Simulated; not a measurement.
# NiSe: the cost of one run

Program: an electronic-structure code. Level of theory: DFT PBE, scalar-relativistic, plane waves, PAW. These are calculated values, not measurements.

1 further run of the same task is left out (set aside as unsound or not needed).

## Step 1: The system as given

It takes space group P6_3/mmc (No. 194, hexagonal). The conventional cell has a = 3.701 Å, b = 3.701 Å, c = 5.220 Å, α = 90.00°, β = 90.00°, γ = 120.00°. Ni (site symmetry -3m) has 6 Se at 2.50 Å and 2 Ni at 2.61 Å as nearest neighbours. Se (site symmetry -6m2) is surrounded by 6 Ni at 2.50 Å.

Structure file:

```xyz
24
Lattice="0.0000 -6.4111 0.0000 5.5522 3.2056 0.0000 0.0000 0.0000 10.4399" Properties=species:S:1:pos:R:3 pbc="T T T"
Ni    3.7015    0.0000    5.2199
Ni    3.7015    0.0000    0.0000
Ni    1.8507   -3.2056    5.2199
Ni    1.8507   -3.2056    0.0000
Ni    0.0000    0.0000    5.2199
Ni    0.0000    0.0000    0.0000
Ni    3.7015    0.0000    2.6100
Ni    3.7015    0.0000    7.8299
Ni    1.8507   -3.2056    2.6100
Ni    1.8507   -3.2056    7.8299
Ni    0.0000    0.0000    2.6100
Ni    0.0000    0.0000    7.8299
Se    1.8507   -1.0685    1.3050
Se    1.8507   -1.0685    6.5249
Se    5.5522   -1.0685    1.3050
Se    5.5522   -1.0685    6.5249
Se    3.7015   -4.2741    1.3050
Se    3.7015   -4.2741    6.5249
Se    3.7015   -2.1370    3.9150
Se    3.7015   -2.1370    9.1349
Se    1.8507    1.0685    3.9150
Se    1.8507    1.0685    9.1349
Se    0.0000   -2.1370    3.9150
Se    0.0000   -2.1370    9.1349
```

It is built from the cell relaxed beforehand with the same method (15.48 Å³/atom).

## Step 2: The perfect supercell on the trajectory's mesh

File input.yaml:

```yaml
crystal:
  lattice:
    - [1.0e-10, -6.4111438995, 0.0]
    - [5.5522134843, 3.2055719498, 0.0]
    - [0.0, 0.0, 10.4398859219]
  atoms:
    - { symbol: Ni, position: [0.3333333333, 0.6666666667, 0.5] }
    - { symbol: Ni, position: [0.3333333333, 0.6666666667, 0.0] }
    - { symbol: Ni, position: [0.6666666667, 0.3333333333, 0.5] }
    - { symbol: Ni, position: [0.6666666667, 0.3333333333, 0.0] }
    - { symbol: Ni, position: [0.0, 0.0, 0.5] }
    - { symbol: Ni, position: [0.0, 0.0, 0.0] }
    - { symbol: Ni, position: [0.3333333333, 0.6666666667, 0.25] }
    - { symbol: Ni, position: [0.3333333333, 0.6666666667, 0.75] }
    - { symbol: Ni, position: [0.6666666667, 0.3333333333, 0.25] }
    - { symbol: Ni, position: [0.6666666667, 0.3333333333, 0.75] }
    - { symbol: Ni, position: [0.0, 0.0, 0.25] }
    - { symbol: Ni, position: [0.0, 0.0, 0.75] }
    - { symbol: Se, position: [0.3333333333, 0.3333333333, 0.125] }
    - { symbol: Se, position: [0.3333333333, 0.3333333333, 0.625] }
    - { symbol: Se, position: [0.6666666667, 1.0, 0.125] }
    - { symbol: Se, position: [0.6666666667, 1.0, 0.625] }
    - { symbol: Se, position: [1.0, 0.6666666667, 0.125] }
    - { symbol: Se, position: [1.0, 0.6666666667, 0.625] }
    - { symbol: Se, position: [0.6666666667, 0.6666666667, 0.375] }
    - { symbol: Se, position: [0.6666666667, 0.6666666667, 0.875] }
    - { symbol: Se, position: [0.0, 0.3333333333, 0.375] }
    - { symbol: Se, position: [0.0, 0.3333333333, 0.875] }
    - { symbol: Se, position: [0.3333333333, 0.0, 0.375] }
    - { symbol: Se, position: [0.3333333333, 0.0, 0.875] }
  symmetry: { detect: false }
basis:
  ecutwfc: 420
kpoints:
  mp_grid: { grid: [3, 3, 2], shift: [0.0, 0.0, 0.5] }
hamiltonian:
  xc: pbe
scf:
  occupations: { method: gaussian, width: 0.1 }
output:
  forces: true
  stress: true
  eigenvalues: true
```

Command:

```
$ dft run input.yaml --threads 4 --pin off --max-ram 9216MiB --backend cpu --events-out ev --progress --plain --runs-dir out
```

What time and memory should one allow on 4 threads of Arm Neoverse V1, shared host?

About 31 s, with a peak of 2.1 GiB.
